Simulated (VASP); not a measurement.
# RbBr in VASP: one cell, several levels of theory, part 2 of 2


VASP 6.6.1, plane waves, PAW.

### Step 4. PBEsol

The input, INCAR:

```
ENCUT = 520.000000
SIGMA = 0.010000
EDIFF = 1.00e-07
GGA = PS
PREC = Accurate
IBRION = -1
ISIF = 2
ISMEAR = 0
NBANDS = 24
NELM = 120
NSW = 0
LASPH = .TRUE.
LCHARG = .FALSE.
LWAVE = .FALSE.
LREAL = .FALSE.
```

The input, KPOINTS:

```
KPOINTS created by Atomic Simulation Environment
0
Gamma
6 6 4
0 0 0
```

The input, KPOINTS_OPT:

```
special points
6
Reciprocal
0.0000000000 0.0000000000 0.0000000000 1
0.5000000000 0.0000000000 0.0000000000 1
0.3333333333 0.3333333333 0.0000000000 1
0.0000000000 0.0000000000 0.5000000000 1
0.5000000000 0.0000000000 0.5000000000 1
0.3333333333 0.3333333333 0.5000000000 1
```

The input, POSCAR:

```
Rb Br
 1.0000000000000000
     5.8901392059322220    0.0000000000000000    0.0000000000000000
    -2.9450696029661110    5.1010101841640054    0.0000000000000000
     0.0000000000000000    0.0000000000000000    6.8703328346430190
 Rb  Br
   2   2
Cartesian
  0.0000000000000001  3.4006734561093364 -0.4293958021651889
  2.9450696029661105  1.7003367280546682  3.0057706151563202
  0.0000000000000001  3.4006734561093364  3.0057706151563202
  2.9450696029661105  1.7003367280546682  6.4409370324778292
```

The run uses the recommended PBE PAW datasets (32 valence electrons a neutral cell).

Command:

```bash
> mpirun -np 1 vasp_std
```

Printed to the terminal (iteration lines stand in OSZICAR):

```text
POSCAR found type information on POSCAR RbBr
 POSCAR found :  2 types and       4 ions
 -----------------------------------------------------------------------------
|                                                                             |
|                                                                             |
|     You enforced a specific xc type in the INCAR file but a different       |
|     I HOPE YOU KNOW WHAT YOU ARE DOING!                                     |
|                                                                             |
 -----------------------------------------------------------------------------

 LDA part: xc-table for (Slater+PW92), standard interpolation
 POSCAR, INCAR and KPOINTS ok, starting setup
 FFT: planning ... GRIDC
 FFT: planning ... GRID_SOFT
 FFT: planning ... GRID
 WAVECAR not read
 entering main loop
 Start KPOINTS_OPT (optional k-point list driver)
k-point batch [1-6\6]
```

OSZICAR:

```text
N       E                     dE             d eps       ncg     rms          rms(c)
DAV:   1     0.220708090968E+03    0.22071E+03   -0.12517E+04  1008   0.107E+03
DAV:   2     0.104532748048E+02   -0.21025E+03   -0.19894E+03  1320   0.215E+02
DAV:   3    -0.125726952018E+02   -0.23026E+02   -0.22928E+02  1648   0.724E+01
DAV:   4    -0.130883168648E+02   -0.51562E+00   -0.51498E+00  1344   0.118E+01
DAV:   5    -0.131110957342E+02   -0.22779E-01   -0.22778E-01  1520   0.165E+00    0.378E+00
DAV:   6    -0.125316848583E+02    0.57941E+00   -0.84166E-01  1184   0.312E+00    0.256E+00
DAV:   7    -0.124523706102E+02    0.79314E-01   -0.42129E-01  1224   0.224E+00    0.128E+00
DAV:   8    -0.124874141679E+02   -0.35044E-01   -0.53428E-02  1304   0.952E-01    0.197E-01
DAV:   9    -0.124999365155E+02   -0.12522E-01   -0.22067E-02  1104   0.501E-01    0.156E-01
DAV:  10    -0.125028120661E+02   -0.28756E-02   -0.40229E-03  1056   0.290E-01    0.341E-02
DAV:  11    -0.125032545520E+02   -0.44249E-03   -0.35949E-04  1248   0.845E-02    0.223E-02
DAV:  12    -0.125034515381E+02   -0.19699E-03   -0.18983E-04  1024   0.674E-02    0.678E-03
DAV:  13    -0.125034560530E+02   -0.45149E-05   -0.68944E-06  1608   0.991E-03    0.659E-03
DAV:  14    -0.125034584957E+02   -0.24427E-05   -0.56027E-06  1104   0.116E-02    0.120E-03
DAV:  15    -0.125034588368E+02   -0.34103E-06   -0.37343E-07  1080   0.321E-03    0.519E-04
DAV:  16    -0.125034588212E+02    0.15581E-07   -0.24155E-08   936   0.908E-04
   1 F= -.12503459E+02 E0= -.12503459E+02  d E =-.101890E-21
       N       E                     dE             ncg
DAV:   1     0.759203089238E+03   -0.39442E+04      288
DAV:   2    -0.478119047237E+03   -0.12373E+04      376
DAV:   3    -0.614355281395E+03   -0.13624E+03      480
DAV:   4    -0.617647203823E+03   -0.32919E+01      416
DAV:   5    -0.617772627265E+03   -0.12542E+00      424
DAV:   6    -0.617774143465E+03   -0.15162E-02      424
DAV:   7    -0.617774169594E+03   -0.26129E-04      416
DAV:   8    -0.617774170058E+03   -0.46392E-06      424
DAV:   9    -0.617774170063E+03   -0.53783E-08      272
```

From OUTCAR:

```text
k-points           NKPTS =     21   k-points in BZ     NKDIM =     21   number of bands    NBANDS=     24

   NELECT =      32.0000    total number of electrons

   dimension x,y,z NGX =    48 NGY =   48 NGZ =   54
   dimension x,y,z NGXF=    96 NGYF=   96 NGZF=  108

  energy-cutoff  :      520.00
  volume of cell :      206.42
      direct lattice vectors                 reciprocal lattice vectors
     5.890139206  0.000000000  0.000000000     0.169775274  0.098019800  0.000000000
    -2.945069603  5.101010184  0.000000000     0.000000000  0.196039601  0.000000000
     0.000000000  0.000000000  6.870332835     0.000000000  0.000000000  0.145553356

 k-points in reciprocal lattice and weights: KPOINTS created by Atomic Simulation Env
   0.00000000  0.00000000  0.00000000       0.007
   0.16666667  0.00000000  0.00000000       0.042
   0.33333333 -0.00000000  0.00000000       0.042
   0.50000000 -0.00000000  0.00000000       0.021
   0.16666667  0.16666667  0.00000000       0.042
   0.33333333  0.16666667  0.00000000       0.083
   0.33333333  0.33333333  0.00000000       0.014
   0.00000000  0.00000000  0.25000000       0.014
[... 13 more k-points ...]

 E-fermi :  -2.6009

 k-point     1 :       0.0000    0.0000    0.0000
  band No.  band energies     occupation
      1     -27.2402      2.00000
      2     -27.2308      2.00000
      3     -14.7890      2.00000
      4     -14.7463      2.00000
      5     -11.4604      2.00000
      6     -11.4106      2.00000
      7     -11.4106      2.00000
      8     -11.3548      2.00000
      9     -11.3548      2.00000
     10     -11.3181      2.00000
     11      -3.0559      2.00000
     12      -3.0336      2.00000
     13      -3.0336      2.00000
     14      -2.9347      2.00000
     15      -2.9347      2.00000
     16      -2.6646      2.00000
     17       1.4040      0.00000
     18       4.2021      0.00000
     19       4.3403      0.00000
     20       4.3403      0.00000
     21       5.1768      0.00000
     22       5.4005      0.00000
     23       5.4005      0.00000
     24       5.7898      0.00000

 k-point     2 :       0.1667    0.0000    0.0000
  band No.  band energies     occupation
      1     -27.2395      2.00000
      2     -27.2311      2.00000
      3     -14.7955      2.00000
      4     -14.7583      2.00000
      5     -11.4515      2.00000
      6     -11.4157      2.00000
      7     -11.3909      2.00000
      8     -11.3548      2.00000
      9     -11.3395      2.00000
     10     -11.3259      2.00000
     11      -3.0744      2.00000
     12      -3.0379      2.00000
     13      -3.0269      2.00000
     14      -2.9791      2.00000
     15      -2.8952      2.00000
     16      -2.6945      2.00000
     17       1.7330      0.00000
     18       4.1591      0.00000
     19       4.2319      0.00000
     20       4.5260      0.00000
     21       4.6525      0.00000
     22       5.3571      0.00000
     23       5.4067      0.00000
     24       5.4770      0.00000

 k-point     3 :       0.3333   -0.0000    0.0000
  band No.  band energies     occupation
      1     -27.2377      2.00000
      2     -27.2322      2.00000
      3     -14.8072      2.00000
      4     -14.7833      2.00000
      5     -11.4286      2.00000
      6     -11.4252      2.00000
      7     -11.3553      2.00000
      8     -11.3516      2.00000
      9     -11.3465      2.00000
     10     -11.3095      2.00000
     11      -3.1625      2.00000
     12      -3.0387      2.00000
     13      -3.0056      2.00000
     14      -2.9884      2.00000
     15      -2.8227      2.00000
     16      -2.7673      2.00000
     17       2.5366      0.00000
     18       3.8360      0.00000
     19       3.8778      0.00000
     20       3.8953      0.00000
     21       5.1661      0.00000
     22       5.3881      0.00000
     23       5.4034      0.00000
     24       5.5523      0.00000

 k-point     4 :       0.5000   -0.0000    0.0000
  band No.  band energies     occupation
      1     -27.2364      2.00000
      2     -27.2332      2.00000
      3     -14.8110      2.00000
      4     -14.7976      2.00000
      5     -11.4297      2.00000
      6     -11.4106      2.00000
      7     -11.3633      2.00000
      8     -11.3558      2.00000
      9     -11.3320      2.00000
     10     -11.2948      2.00000
     11      -3.2052      2.00000
     12      -3.0603      2.00000
     13      -2.9930      2.00000
     14      -2.9447      2.00000
     15      -2.8225      2.00000
     16      -2.7878      2.00000
     17       3.2039      0.00000
     18       3.4328      0.00000
     19       3.7075      0.00000
     20       3.7903      0.00000
     21       4.6972      0.00000
     22       5.3928      0.00000
     23       5.4540      0.00000
     24       5.8060      0.00000

 k-point     5 :       0.1667    0.1667    0.0000
  band No.  band energies     occupation
      1     -27.2382      2.00000
      2     -27.2319      2.00000
      3     -14.8046      2.00000
      4     -14.7768      2.00000
      5     -11.4352      2.00000
      6     -11.4257      2.00000
      7     -11.3602      2.00000
      8     -11.3537      2.00000
      9     -11.3404      2.00000
     10     -11.3167      2.00000
     11      -3.1097      2.00000
     12      -3.0790      2.00000
     13      -3.0036      2.00000
     14      -2.9899      2.00000
     15      -2.8402      2.00000
     16      -2.7463      2.00000
     17       2.2975      0.00000
     18       3.6970      0.00000
     19       3.9922      0.00000
     20       4.3539      0.00000
     21       5.0842      0.00000
     22       5.2791      0.00000
     23       5.4431      0.00000
     24       5.5427      0.00000

[... the tables of k-points 6 to 21 left out ...]

  Total       -0.3977751     -0.3977751     -0.4866854      0.0000000      0.0000000     -0.0000000
  in kB       -3.0873699     -3.0873699     -3.7774559      0.0000000      0.0000000     -0.0000000
  external PRESSURE =      -3.3173986 kB  Pullay stress =       0.0000000 kB

 POSITION                                       TOTAL-FORCE (eV/Angst)
 -----------------------------------------------------------------------------------
      0.00000      3.40067      6.44094        -0.000000      0.000000      0.000000
      2.94507      1.70034      3.00577         0.000000     -0.000000      0.000000
      0.00000      3.40067      3.00577        -0.000000     -0.000000      0.000000
      2.94507      1.70034      6.44094         0.000000     -0.000000     -0.000000
 -----------------------------------------------------------------------------------
    total drift:                               -0.000000     -0.000000     -0.000032

  FREE ENERGIE OF THE ION-ELECTRON SYSTEM (eV)
  ---------------------------------------------------
  free  energy   TOTEN  =       -12.5034588212 eV

  energy  without entropy=      -12.5034588212  energy(sigma->0) =      -12.50345882
```

Hardware: 1 MPI rank of Intel Xeon Platinum 8488C, shared host.

The levels at the points of KPOINTS_OPT are read from vasprun.xml.

Near the gap, in eV above the top of the last filled band v; c is the band after it:

```
point    v−1      v     c   c+1
    Γ  -0.27   0.00  4.07  6.87
    M  -0.16  -0.12  5.87  6.10
    K  -0.22  -0.10  5.68  5.82
    A  -0.34  -0.34  5.25  5.25
    L  -0.25  -0.25  6.20  6.20
    H  -0.26  -0.26  6.09  6.09
```

The PBEsol gap is 4.07 eV, direct at Γ. The pressure is -0.33 GPa; the forces vanish within 0.01 eV/Å.

### Step 5. What came out

What follows sums up all 2 parts.

| level | gap (eV) | pressure (GPa) | unnamed code: gap (eV) | unnamed code: pressure (GPa) |
| --- | --- | --- | --- | --- |
| PBE | 4.06 | 0.32 | 4.06 | 0.30 |
| LDA | 3.78 | -1.13 | 3.77 | -1.15 |
| PBEsol | 4.07 | -0.33 | 4.07 | -0.36 |

What this shows: The gap runs from 3.78 eV (LDA) to 4.07 eV (PBEsol). At this one volume the pressure spans -1.1 GPa (LDA) to 0.3 GPa (PBE): PBE wants the largest cell and LDA the smallest. The two programs agree on the gap within 0.02 eV, far less than the spread between functionals. The two codes have different PAW datasets and cutoffs. LDA means the Perdew–Zunger form in VASP and the Perdew–Wang form in the unnamed code.

Wall times with 4 atoms in the input: LDA single point, 1.8 min; PBEsol single point, 1.9 min; PBE single point, 2.3 min. They ran on one MPI rank of Intel Xeon Platinum 8488C. The times give a sense of scale, and aren't a controlled comparison. The machines were shared with other jobs, which can slow a run.
